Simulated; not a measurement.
# WSi+ (doublet): wave-function methods side by side, def2-SVP

The task here is to estimate one member of a computed series from the others.

Program: an electronic-structure code, Gaussian basis. Level of theory: def2-SVP, core rule «outside noble gas», up to 9 orbitals frozen. These are calculated values, not measurements.

The runs, in order: UHF; CCSD(T) on ROHF; CCSD(T) on UHF; CISD; CCSDT(Q) on ROHF; CCSDT(Q) on UHF; CASSCF and MRCISD+Q, 9 electrons in 10 orbitals; CASSCF and NEVPT2, 9 electrons in 10 orbitals.

9 further runs of the same task are left out: 2 for a known fault of the program, 1 that didn't finish, 6 set aside as unsound or not needed.

**The system**

The geometry is a PBE0/def2-TZVP stationary point (not a proven minimum) of the parent state, kept for this charge and spin. No spin-orbit coupling is included. Elements past krypton take def2 core potentials.

2 atoms, charge 1, spin multiplicity 2.

Atoms are counted from 1 here; the program's logs count them from 0.

Bond lengths: W1–Si2 2.358 Å.

The first run:

in.yaml reads:

```yaml
crystal:
  periodic: [false, false, false]
  atoms:
    - {symbol: W, position_ang: [0.000000, 0.000000, 0.000000]}
    - {symbol: Si, position_ang: [0.000000, 0.000000, 2.358200]}
basis:
  gaussian: {orbitals: def2-SVP}
total_charge: 1
magnetization: {spin_polarized: true, initial_magnetization: 1}
hamiltonian: {xc: hf}
output: {orbitals: {seedname: orbitals}}
```

Command:

```
$ dft run in.yaml --threads 1 --pin off --events-out ev --progress --plain --max-ram 2393MiB
```

Steps of the session up to this table: UHF; CCSD(T) on ROHF; CCSD(T) on UHF; CISD; CCSDT(Q) on ROHF; CCSDT(Q) on UHF; CASSCF and MRCISD+Q, 9 electrons in 10 orbitals; CASSCF and NEVPT2, 9 electrons in 10 orbitals.

One of the session's tables, all rows but one given; the rest of the session is left out.

It belongs to the step «Misses and costs». 

| method | from RCCSDT(Q) (kJ/mol) |
| --- | --- |
| ROHF | +629.1 |
| RMP2 | +111.7 |
| UMP2 | +167.5 |
| CISD | +123.0 |
| RCCSD | +48.3 |
| UCCSD | +16.1 |
| RCCSD(T) | -0.8 |
| UCCSD(T) | -33.4 |
| RCCSDT | +8.9 |
| UCCSDT | -25.2 |
| RCCSDT(Q) | 0 |
| UCCSDT(Q) | -49.8 |
| CASSCF valence | +301.3 |
| NEVPT2 valence | +67.7 |
| MRCISD valence | +17.4 |
| MRCISD+Q valence | ? |

Estimate the missing values for MRCISD+Q valence.

The run gave: from RCCSDT(Q) (kJ/mol): -2.2. In the column «from RCCSDT(Q) (kJ/mol)» it lies between UCCSDT (-25.2) and RCCSD(T) (-0.8).

Left out of the table: UHF (another determinant or state than the rows shown).

To keep in mind: The determinant is far from a pure spin state, so its energy mixes those of several spin states (harmless only where they are near-degenerate, as at dissociation). The program flags RCCSD(T), UCCSD(T), UCCSDT(Q) as in doubt, so those rows may rest on another solution; read them beside their warnings. Warnings: spin contamination; coupled cluster took another determinant than the lowest; large T1 diagnostic. Restricted and unrestricted rows rest on different reference determinants; where their highest levels disagree by more than a few hundredths of an eV, they describe different states and don't form one ladder. Warnings in the runs' records: large orbital response.

Cost: 8 timed runs behind this (inputs of 2 atoms) took 7 s to 4.2 min of wall time each (median 41 s), on one thread of Arm Neoverse V2. For example: CCSD(T)/def2-SVP (2 runs), 41 to 59 s each; CCSDT(Q)/def2-SVP (2 runs), 2.3 to 4.2 min each. This isn't a like-for-like benchmark. The hosts were shared with other jobs. The program was a development build.
